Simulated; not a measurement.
# Sc4Te: a trial structure relaxed, part 3 of 3

Aim: relax a trial structure of Sc4Te and see where it ends.

DFT PBE, scalar-relativistic, plane waves, PAW.

### 4 Spin check on a coarse mesh

input.yaml

```yaml
crystal:
  lattice:
    - [5.391820368, 0.0, 0.0]
    - [0.0, 5.391820368, 0.0]
    - [0.0, 0.0, 5.391820368]
  atoms:
    - { symbol: Sc, position: [0.2944411539, 0.2944411539, 0.2944411539], spin: 1.0 }
    - { symbol: Sc, position: [0.7055588461, 0.7055588461, 0.2944411539], spin: 1.0 }
    - { symbol: Sc, position: [0.2944411539, 0.7055588461, 0.7055588461], spin: 1.0 }
    - { symbol: Sc, position: [0.7055588461, 0.2944411539, 0.7055588461], spin: 1.0 }
    - { symbol: Te, position: [0.0, 0.0, 0.0] }
basis:
  ecutwfc: 420
kpoints:
  mp_grid: { grid: [4, 4, 4] }
hamiltonian:
  xc: pbe
scf:
  occupations: { method: gaussian, width: 0.1 }
  lower_state_search: "off"
output:
  forces: true
  stress: true
  eigenvalues: true
  populations: true
magnetization:
  spin_polarized: true
```

Launch:

```bash
dft run input.yaml --threads 1 --pin off --max-ram 2560MiB --backend cpu --events-out ev --progress --plain --runs-dir out
```

Standard output, cut to the lines that bear on the results:

```text
[...]
SCF converged after 20 iterations
Magnetization: 0.0000 μB (30.0000 up, 30.0000 down)
Absolute magnetization: 0.0001 μB (∫|ρ↑−ρ↓|, with the PAW one-centre terms)
Spin contamination: 0.0000 ħ² per cell (⟨S²⟩ above its minimum at these occupations)
[...]
        0.000000       0.059401       0.000000
       -0.000000       0.000000       0.059401
  P = ⅓ Tr σ = 0.0594 GPa (0.594 kbar)
--- Band table (eV; the first three rows and the last of 20) ---
[...]
--- Löwdin populations: 5 sites ---
  site symbol       q [e]    m [muB]
     0     Sc     10.7469     0.0000
     1     Sc     10.7469     0.0000
     2     Sc     10.7469     0.0000
     3     Sc     10.7469     0.0000
     4     Te     16.3707    -0.0000
  spilling = 0.010696 (of n_electrons = 60.000000)
```

Wall time 25 s (1 thread of Arm Neoverse V2, shared host); peak memory 0.41 GiB.

By site:

```csv
atom,Löwdin electrons
Sc1,10.75
Sc2,10.75
Sc3,10.75
Sc4,10.75
Te5,16.37
```

The Löwdin counts miss 0.64 of the 60 electrons, which the atomic orbitals do not span, so they are no charges.

The same cell is solved with trial moments on Sc. The largest site moment that stays is 0.00 μB and the cell's total 0.00 μB. The workflow keeps spin only above 0.25 μB on a site, so the next run goes without spin.

### 5 Full relaxation

The end of the coarse run is made exact in the group found at a tolerance of 0.06 Å and reduced to its primitive cell.

input.yaml

```yaml
crystal:
  lattice:
    - [5.391820368, 0.0, 0.0]
    - [0.0, 5.391820368, 0.0]
    - [0.0, 0.0, 5.391820368]
  atoms:
    - { symbol: Sc, position: [0.2944411539, 0.2944411539, 0.2944411539] }
    - { symbol: Sc, position: [0.7055588461, 0.7055588461, 0.2944411539] }
    - { symbol: Sc, position: [0.2944411539, 0.7055588461, 0.7055588461] }
    - { symbol: Sc, position: [0.7055588461, 0.2944411539, 0.7055588461] }
    - { symbol: Te, position: [0.0, 0.0, 0.0] }
basis:
  ecutwfc: 420
kpoints:
  mp_grid: { grid: [8, 8, 8] }
hamiltonian:
  xc: pbe
scf:
  occupations: { method: gaussian, width: 0.1 }
output:
  forces: true
  stress: true
  eigenvalues: true
relax:
  adjacent_minimum: "off"
  f_tol: 0.01
  max_steps: 80
  cell: { stress_tol: 0.05 }
```

Launch:

```bash
dft run input.yaml --threads 1 --pin off --max-ram 2560MiB --backend cpu --events-out ev --progress --plain --runs-dir out
```

Standard output:

```text
Warning: RAYON_NUM_THREADS=1 ignored (pool sized by the plan → 1); use --threads N
[... 9 set-up lines as earlier in the session ...]
Crystal: 5 atoms, lattice volume = 156.750 Å³
Basis set: ecut = 420 eV, 3071 PW (Γ), exchange–correlation on 80×80×80 points (8 copies of the dense FFT grid, shifted against one another)
Bands: 36, of which v1, the nominal top of the filled ones, is band 30 counted from 1 (29 counted from 0)
[... 1 set-up line as earlier in the session ...]
Space group: P-43m (ITA 215), of the structure as read, at distance tolerance 5.4e-5 Å
k-points: 35 of 512 (time reversal used)
[... 8 set-up lines as earlier in the session ...]
SCF iter   1: F=—  HF=-15522.079695 eV  |F-HF|=—  |Δ(HF+E_count)|=         —  Δρ=6.74e-3  dr2=1.34e-1  ethr=1.77e-3  ⟨swp⟩=7.5  Hψ=5539  notcnv=0
preconditioner: auto → Kerker (q_TF=auto, 2.325 Å⁻¹)  [metal: Δε(μ)=0.001 eV  Ē_g=3.586 eV  σ=0.100 eV  W_gap=0.00  n_scr=26 (ndim 8)  ℏωp=12.6 eV  f_vac=0.000  D(μ)=13.34/eV (n_scr^D=170)]
SCF iter   2: F=—  HF=-15522.070640 eV  |F-HF|=—  |Δ(HF+E_count)|=   9.06e-3  Δρ=3.94e-3  dr2=4.62e-2  ethr=2.24e-4  ⟨swp⟩=1.6  Hψ=1585  notcnv=0
SCF iter   3: F=—  HF=-15522.065686 eV  |F-HF|=—  |Δ(HF+E_count)|=   4.95e-3  Δρ=8.56e-4  dr2=2.05e-3  ethr=7.70e-5  ⟨swp⟩=2.0  Hψ=1490  notcnv=0
SCF iter   4: F=—  HF=-15522.065678 eV  |F-HF|=—  |Δ(HF+E_count)|=   7.67e-6  Δρ=3.64e-4  dr2=3.83e-4  ethr=3.42e-6  ⟨swp⟩=2.0  Hψ=1546  notcnv=0
SCF iter   5: F=—  HF=-15522.065717 eV  |F-HF|=—  |Δ(HF+E_count)|=   3.95e-5  Δρ=1.11e-4  dr2=3.83e-5  ethr=6.38e-7  ⟨swp⟩=2.0  Hψ=1370  notcnv=0
SCF iter   6: F=—  HF=-15522.065700 eV  |F-HF|=—  |Δ(HF+E_count)|=   1.71e-5  Δρ=2.84e-5  dr2=2.29e-6  ethr=6.38e-8  ⟨swp⟩=2.0  Hψ=1537  notcnv=0
SCF iter   7: F=-15522.065700 eV  HF=-15522.065700 eV  |F-HF|=2.53e-9  |Δ(HF+E_count)|=   1.22e-7  Δρ=5.13e-6  dr2=4.46e-8  ethr=1.67e-10  ⟨swp⟩=6.2  Hψ=5893  notcnv=0
SCF 1 converged in 7 iterations: F = -15522.065700 eV  dr2 = 4.46e-8
relax step   1: F+E_penalty+E_count = -15522.06570036 eV  Δ(F+E_penalty+E_count) = +0.000e0 eV  max|allowed force component| = 1.698e-3 eV/Å  Δτ_max = 0.0000 Å  P = +0.186 GPa  Ω = 156.750 Å³  (7 SCF iters, dr2 threshold 1.00e-7 eV, accepted)
Crystal: 5 atoms, lattice volume = 157.709 Å³
[... 2 set-up lines as earlier in the session ...]
iter 1 solved again at ethr=1.34e-6 eV; its pass at ethr=3.10e-3 eV (dr2=8.07e-4 eV) is discarded
SCF iter   1: F=—  HF=-15522.066097 eV  |F-HF|=—  |Δ(HF+E_count)|=         —  Δρ=3.38e-4  dr2=7.40e-4  ethr=1.34e-6  ⟨swp⟩=2.3  Hψ=6329  notcnv=0
preconditioner: auto → Kerker (q_TF=auto, 2.322 Å⁻¹)  [metal: Δε(μ)=0.022 eV  Ē_g=3.641 eV  σ=0.100 eV  W_gap=0.12  n_scr=26 (ndim 8)  ℏωp=12.5 eV  f_vac=0.000  D(μ)=13.52/eV (n_scr^D=170)]
SCF iter   2: F=—  HF=-15522.065997 eV  |F-HF|=—  |Δ(HF+E_count)|=   1.00e-4  Δρ=1.76e-4  dr2=2.22e-4  ethr=1.23e-6  ⟨swp⟩=2.0  Hψ=1335  notcnv=0
SCF iter   3: F=—  HF=-15522.065950 eV  |F-HF|=—  |Δ(HF+E_count)|=   4.63e-5  Δρ=3.88e-5  dr2=6.81e-6  ethr=3.70e-7  ⟨swp⟩=2.0  Hψ=1547  notcnv=0
SCF iter   4: F=—  HF=-15522.065939 eV  |F-HF|=—  |Δ(HF+E_count)|=   1.15e-5  Δρ=1.47e-5  dr2=5.55e-7  ethr=1.13e-8  ⟨swp⟩=2.0  Hψ=1596  notcnv=0
iter 5 did not close the SCF: its close was put off for the readings that it lacked (scf_convergence_deferred on its scf_iter line)
SCF iter   5: F=-15522.065939 eV  HF=-15522.065939 eV  |F-HF|=6.09e-10  |Δ(HF+E_count)|=   2.50e-8  Δρ=5.22e-6  dr2=7.04e-8  ethr=9.25e-10  ⟨swp⟩=2.0  Hψ=2058  notcnv=0
SCF iter   6: F=-15522.065939 eV  HF=-15522.065939 eV  |F-HF|=7.28e-11  |Δ(HF+E_count)|=   9.52e-9  Δρ=1.51e-6  dr2=5.73e-9  ethr=1.17e-10  ⟨swp⟩=2.7  Hψ=4814  notcnv=0
SCF 2 converged in 6 iterations: F = -15522.065939 eV  dr2 = 5.73e-9
relax step   2: F+E_penalty+E_count = -15522.06593896 eV  Δ(F+E_penalty+E_count) = -2.386e-4 eV  max|allowed force component| = 1.719e-3 eV/Å  Δτ_max = 0.0002 Å  P = -0.062 GPa  Ω = 157.709 Å³  energy of the carried Pulay correction = -1.322e-4 eV  (6 SCF iters, dr2 threshold 8.64e-8 eV, accepted)
Crystal: 5 atoms, lattice volume = 157.470 Å³
iter 1 solved again at ethr=1.32e-7 eV; its pass at ethr=3.10e-3 eV (dr2=7.90e-5 eV) is discarded
SCF iter   1: F=—  HF=-15522.066020 eV  |F-HF|=—  |Δ(HF+E_count)|=         —  Δρ=1.02e-4  dr2=7.38e-5  ethr=1.32e-7  ⟨swp⟩=2.1  Hψ=5997  notcnv=0
preconditioner: auto → Kerker (q_TF=auto, 2.323 Å⁻¹)  [metal: Δε(μ)=0.018 eV  Ē_g=3.636 eV  σ=0.100 eV  W_gap=0.10  n_scr=26 (ndim 8)  ℏωp=12.6 eV  f_vac=0.000  D(μ)=13.53/eV (n_scr^D=170)]
SCF iter   2: F=—  HF=-15522.066014 eV  |F-HF|=—  |Δ(HF+E_count)|=   5.72e-6  Δρ=5.29e-5  dr2=2.27e-5  ethr=1.23e-7  ⟨swp⟩=1.1  Hψ=1263  notcnv=0
SCF iter   3: F=—  HF=-15522.066001 eV  |F-HF|=—  |Δ(HF+E_count)|=   1.30e-5  Δρ=1.08e-5  dr2=6.10e-7  ethr=3.79e-8  ⟨swp⟩=2.0  Hψ=1542  notcnv=0
SCF iter   4: F=—  HF=-15522.066019 eV  |F-HF|=—  |Δ(HF+E_count)|=   1.84e-5  Δρ=4.13e-6  dr2=4.51e-8  ethr=1.02e-9  ⟨swp⟩=2.0  Hψ=1606  notcnv=0
iter 5 did not close the SCF: its close was put off for the readings that it lacked (scf_convergence_deferred on its scf_iter line)
SCF iter   5: F=-15522.066019 eV  HF=-15522.066019 eV  |F-HF|=2.18e-11  |Δ(HF+E_count)|=  6.91e-10  Δρ=1.36e-6  dr2=4.47e-9  ethr=7.51e-11  ⟨swp⟩=2.0  Hψ=2182  notcnv=0
SCF iter   6: F=-15522.066019 eV  HF=-15522.066019 eV  |F-HF|=2.55e-11  |Δ(HF+E_count)|=  6.08e-10  Δρ=4.34e-7  dr2=4.69e-10  ethr=7.45e-12  ⟨swp⟩=3.1  Hψ=4153  notcnv=0
SCF 3 converged in 6 iterations: F = -15522.066019 eV  dr2 = 4.69e-10
relax step   3: F+E_penalty+E_count = -15522.06601924 eV  Δ(F+E_penalty+E_count) = -8.028e-5 eV  max|allowed force component| = 2.865e-4 eV/Å  Δτ_max = 0.0002 Å  P = -0.000 GPa  Ω = 157.470 Å³  energy of the carried Pulay correction = -9.945e-5 eV  (6 SCF iters, dr2 threshold 9.53e-9 eV, accepted)
[... 1 set-up line as earlier in the session ...]
iter 1 solved again at ethr=1.52e-6 eV; its pass at ethr=3.10e-3 eV (dr2=9.15e-4 eV) is discarded
SCF iter   1: F=—  HF=-15522.066064 eV  |F-HF|=—  |Δ(HF+E_count)|=         —  Δρ=5.61e-5  dr2=1.15e-7  ethr=1.52e-6  ⟨swp⟩=3.9  Hψ=8475  notcnv=0
eigensolver tolerance schedule: the retry pair's looser diagonalisation over-reported the residual by 7984.16 of it (diagonalisation noise at an unbounded share of the residual, at the tolerance the schedule requests for it); recorded, not acted on — ethr = c·dr2/N_el stays at c = 1.0e-1
preconditioner: auto → Kerker (q_TF=auto, 2.323 Å⁻¹)  [metal: Δε(μ)=0.019 eV  Ē_g=3.637 eV  σ=0.100 eV  W_gap=0.11  n_scr=26 (ndim 8)  ℏωp=12.6 eV  f_vac=0.000  D(μ)=13.53/eV (n_scr^D=170)]
SCF iter   2: F=—  HF=-15522.066113 eV  |F-HF|=—  |Δ(HF+E_count)|=   4.85e-5  Δρ=2.87e-5  dr2=3.20e-8  ethr=1.91e-10  ⟨swp⟩=3.9  Hψ=3421  notcnv=0
SCF iter   3: F=—  HF=-15522.066124 eV  |F-HF|=—  |Δ(HF+E_count)|=   1.11e-5  Δρ=2.78e-6  dr2=5.92e-10  ethr=5.33e-11  ⟨swp⟩=2.3  Hψ=1821  notcnv=0
SCF iter   4: F=—  HF=-15522.066124 eV  |F-HF|=—  |Δ(HF+E_count)|=   1.05e-7  Δρ=3.87e-7  dr2=1.18e-10  ethr=1.00e-12  ⟨swp⟩=2.4  Hψ=2091  notcnv=0
iter 5 did not close the SCF: its close was put off for the readings that it lacked (scf_convergence_deferred on its scf_iter line)
SCF iter   5: F=-15522.066124 eV  HF=-15522.066124 eV  |F-HF|=0.00e0  |Δ(HF+E_count)|=  1.09e-10  Δρ=1.46e-7  dr2=2.37e-11  ethr=1.00e-12  ⟨swp⟩=1.0  Hψ=1260  notcnv=0
iter 6 did not close the SCF: its close was put off for the readings that it lacked (scf_convergence_deferred on its scf_iter line)
SCF iter   6: F=-15522.066124 eV  HF=-15522.066124 eV  |F-HF|=1.82e-12  |Δ(HF+E_count)|=    0.00e0  Δρ=1.80e-8  dr2=5.39e-13  ethr=1.00e-12  ⟨swp⟩=1.0  Hψ=1260  notcnv=0
iter 7 did not close the SCF: its close was put off for the readings that it lacked (scf_convergence_deferred on its scf_iter line)
SCF iter   7: F=-15522.066124 eV  HF=-15522.066124 eV  |F-HF|=3.64e-12  |Δ(HF+E_count)|=  5.46e-12  Δρ=1.57e-8  dr2=1.95e-13  ethr=1.00e-12  ⟨swp⟩=1.0  Hψ=1260  notcnv=0
iter 8 did not close the SCF: its close was put off for the readings that it lacked (scf_convergence_deferred on its scf_iter line)
SCF iter   8: F=-15522.066124 eV  HF=-15522.066124 eV  |F-HF|=1.82e-12  |Δ(HF+E_count)|=    0.00e0  Δρ=5.34e-9  dr2=3.55e-14  ethr=1.00e-12  ⟨swp⟩=1.0  Hψ=1260  notcnv=0
SCF iter   9: F=-15522.066124 eV  HF=-15522.066124 eV  |F-HF|=3.64e-12  |Δ(HF+E_count)|=  1.82e-12  Δρ=2.58e-9  dr2=7.01e-15  ethr=1.00e-12  ⟨swp⟩=2.0  Hψ=2877  notcnv=0
SCF 4 converged in 9 iterations: F = -15522.066124 eV  dr2 = 7.01e-15
relax step   4: F+E_penalty+E_count = -15522.06612405 eV  Δ(F+E_penalty+E_count) = -1.048e-4 eV  max|allowed force component| = 2.895e-4 eV/Å  Δτ_max = 0.0000 Å  P = -0.001 GPa  Ω = 157.470 Å³  stress off target by 5.61e-4 GPa  SCF on the basis re-selected at this cell (its energy is not comparable with the rows above)  (9 SCF iters)
basis re-selected at this cell: Δ(F+E_penalty+E_count) = -1.048e-4 eV, ΔP = -0.000 GPa vs the last step (what re-selecting the basis moved, of the pressure what is left beyond the Pulay correction that the steps carried, after the strain that the cell walked since its last selection, with what the two solves' SCF thresholds leave and, on support functions, any second-order correction that the steps lacked; it is no measure of the basis error at this ecutwfc). This SCF's stress stands 5.61e-4 GPa from its target on what of the cell is left free (relax.cell.stress_tol is 5.00e-2 GPa) and its largest allowed force component is 2.90e-4 eV/Å (relax.f_tol is 1.00e-2 eV/Å): within both
SCF converged after 9 iterations
Free energy (F): -15522.066124 eV
Harris-Foulkes:  -15522.066124 eV  (|F-HF|=3.64e-12)
Internal energy: -15521.998480 eV  (E = F + TS)
E sigma→0 (E₀):  -15522.032302 eV
Entropy (-TS):   -0.067644 eV (-13.529 meV/atom)
Fermi energy:    7.639458 eV
--- Per-component energies (eV) ---
  E_band       = -1060.304870
  E_kinetic    = 1217.584528
  E_local      = -5367.670952  (includes V_loc(G=0)·N_el)
  E_nonlocal   = 23.961471
  E_hartree    = 2263.196605
  E_xc         = -537.996768
  E_vxc        = -615.887054  (∫ρ·V_xc dr)
  E_paw        = -8484.657740  (= ΣΔE_a)
  E_vpaw       = -844.685917  (= ΣTr[D̂ρ^β])
  E_aug_tail   = -0.000158  (compensation charges beyond the density's cutoff)
  E_ewald      = -4636.415467
  E_smearing   = -0.067644  (= −TS)
  E_closure    = 0.000000  (closes the sum)
  Σ components = -15522.066124   (vs F -15522.066124, Δ=0.00e0)
--- Forces (eV/Å), atoms counted from 1 ---
  atom   1  Sc     0.00028951     0.00028951     0.00028951
  atom   2  Sc    -0.00028951    -0.00028951     0.00028951
  atom   3  Sc     0.00028951    -0.00028951    -0.00028951
  atom   4  Sc    -0.00028951     0.00028951    -0.00028951
  atom   5  Te    -0.00000000    -0.00000000     0.00000000
  max |Σ_I F_I| component: 2.43e-17 eV/Å
--- Stress (GPa, compression-positive) ---
       -0.000561      -0.000000       0.000000
       -0.000000      -0.000561      -0.000000
        0.000000      -0.000000      -0.000561
  P = ⅓ Tr σ = -0.0006 GPa (-0.006 kbar)
--- Band table (eV; the first three rows and the last of 35) ---
  k-point 0: bands = ["-42.5146", "-42.4807", "-42.4807", "-42.4807", "-29.5579", "-29.5579", "-29.5579", "-29.5400", "-29.5400", "-21.2059", "-21.2059", "-21.1873", "-21.1706", "-21.1706", "-21.1706", "-21.1099", "-21.1099", "-21.1099", "-20.9511", "-20.9511", "-20.9511", "-4.2000", "3.9664", "3.9664", "3.9664", "4.3361", "7.0330", "7.3517", "7.3517", "7.5090", "7.5090", "7.5090", "7.7102", "7.7102", "8.8359", "8.8359"]
  k-point 1: bands = ["-42.5143", "-42.4810", "-42.4807", "-42.4807", "-29.5580", "-29.5579", "-29.5579", "-29.5400", "-29.5400", "-21.2049", "-21.2045", "-21.1851", "-21.1720", "-21.1720", "-21.1716", "-21.1108", "-21.1084", "-21.1084", "-20.9539", "-20.9512", "-20.9512", "-4.1900", "3.6345", "3.9967", "3.9967", "4.6879", "7.0224", "7.3132", "7.3681", "7.4874", "7.4874", "7.5764", "7.6881", "7.7043", "8.7879", "8.7879"]
  k-point 2: bands = ["-42.5135", "-42.4817", "-42.4807", "-42.4807", "-29.5580", "-29.5579", "-29.5579", "-29.5400", "-29.5400", "-21.2025", "-21.2010", "-21.1801", "-21.1751", "-21.1751", "-21.1737", "-21.1133", "-21.1052", "-21.1052", "-20.9610", "-20.9514", "-20.9514", "-4.1657", "3.2405", "4.0734", "4.0734", "5.1698", "6.9987", "7.1054", "7.4148", "7.4250", "7.4250", "7.6789", "7.6819", "7.7745", "8.6856", "8.6887"]
  k-point 34: bands = ["-42.5090", "-42.4825", "-42.4825", "-42.4825", "-29.5580", "-29.5580", "-29.5580", "-29.5400", "-29.5400", "-21.2163", "-21.2163", "-21.2163", "-21.1888", "-21.1574", "-21.1574", "-21.0966", "-21.0966", "-21.0966", "-20.9520", "-20.9520", "-20.9520", "-4.0653", "3.5910", "3.5910", "3.5910", "6.2304", "6.4409", "6.4409", "6.4409", "8.1659", "8.1659", "8.1659", "8.4281", "8.4281", "8.8710", "8.8710"]
--- Relaxed structure (3 steps of the walk, 3 accepted, 1 SCFs on fresh bases) ---
  F+E_penalty+E_count = -15522.06612405 eV   max|allowed force component| = 2.895e-4 eV/Å   (the final SCF, on the basis selected at the relaxed cell)
  cell:  # Å, volume = 157.4703 Å³
    - [5.400071603526349, -3.2161525438497786e-34, 1.364200377274292e-34]
    - [-3.2161525438497786e-34, 5.400071603526349, 8.024708101613482e-34]
    - [-1.2037062152420224e-34, 8.666684749742561e-34, 5.400071603526349]
  atoms:
    - { symbol: Sc, position: [0.2944851959778057, 0.2944851959778057, 0.2944851959778057] }
    - { symbol: Sc, position: [0.7055148040221944, 0.7055148040221944, 0.2944851959778057] }
    - { symbol: Sc, position: [0.2944851959778057, 0.7055148040221944, 0.7055148040221944] }
    - { symbol: Sc, position: [0.7055148040221944, 0.2944851959778057, 0.7055148040221944] }
    - { symbol: Te, position: [5.027069238620676e-22, 1.5081207715859248e-21, 5.027069238619913e-22] }
```

Wall time 72 s (1 thread of Arm Neoverse V2, shared host); peak memory 0.46 GiB.

Step by step:

| step | energy from step 1 (eV/cell) | largest force component (eV/Å) | pressure (GPa) | volume (Å³) |
| --- | --- | --- | --- | --- |
| 1 | 0.0000 | 0.0017 | 0.19 | 156.75 |
| 2 | -0.0002 | 0.0017 | -0.06 | 157.71 |
| 3 | -0.0003 | 0.0003 | 0.00 | 157.47 |
| 4 | -0.0004 | 0.0003 | 0.00 | 157.47 |

Step 1 is the start. Step 4 repeats the geometry before it on a plane-wave basis chosen anew for that cell, so its energy need not be comparable with the rows above.

|  | before | after | change |
| --- | --- | --- | --- |
| a (Å) | 5.392 | 5.400 | +0.2 % |
| b (Å) | 5.392 | 5.400 | +0.2 % |
| c (Å) | 5.392 | 5.400 | +0.2 % |
| volume (Å³/atom) | 31.35 | 31.49 | +0.5 % |
| shortest distance (Å) | 2.750 | 2.754 | +0.2 % |
| space group (0.01 Å) | P-43m | P-43m | same |

The run keeps the 24 symmetry operations of the start, so it could not have lowered the symmetry.

### 6 Summary of results

This closing draws on all 3 parts. Changes of volume or cell count from the first structure of part 1.

| quantity | value |
| --- | --- |
| symmetry at the end (tolerance 0.05 Å) | space group P-43m (No. 215) |
| conventional cell | a = 5.400 Å, b = 5.400 Å, c = 5.400 Å, α = 90.00°, β = 90.00°, γ = 90.00° |
| volume | 31.49 Å³/atom |
| energy over the elements | +0.23 eV/atom |
| gap on the mesh | none (metal) |

In words: The space group P-43m (No. 215) is kept, and the volume per atom grows by 33.1 % from the first guess. With a positive formation energy it can't be a ground state. No finished test with a distortion of lower symmetry is shown, so the end may be a saddle point. The runs treat Te without spin-orbit coupling. Other magnetic orders were not searched.
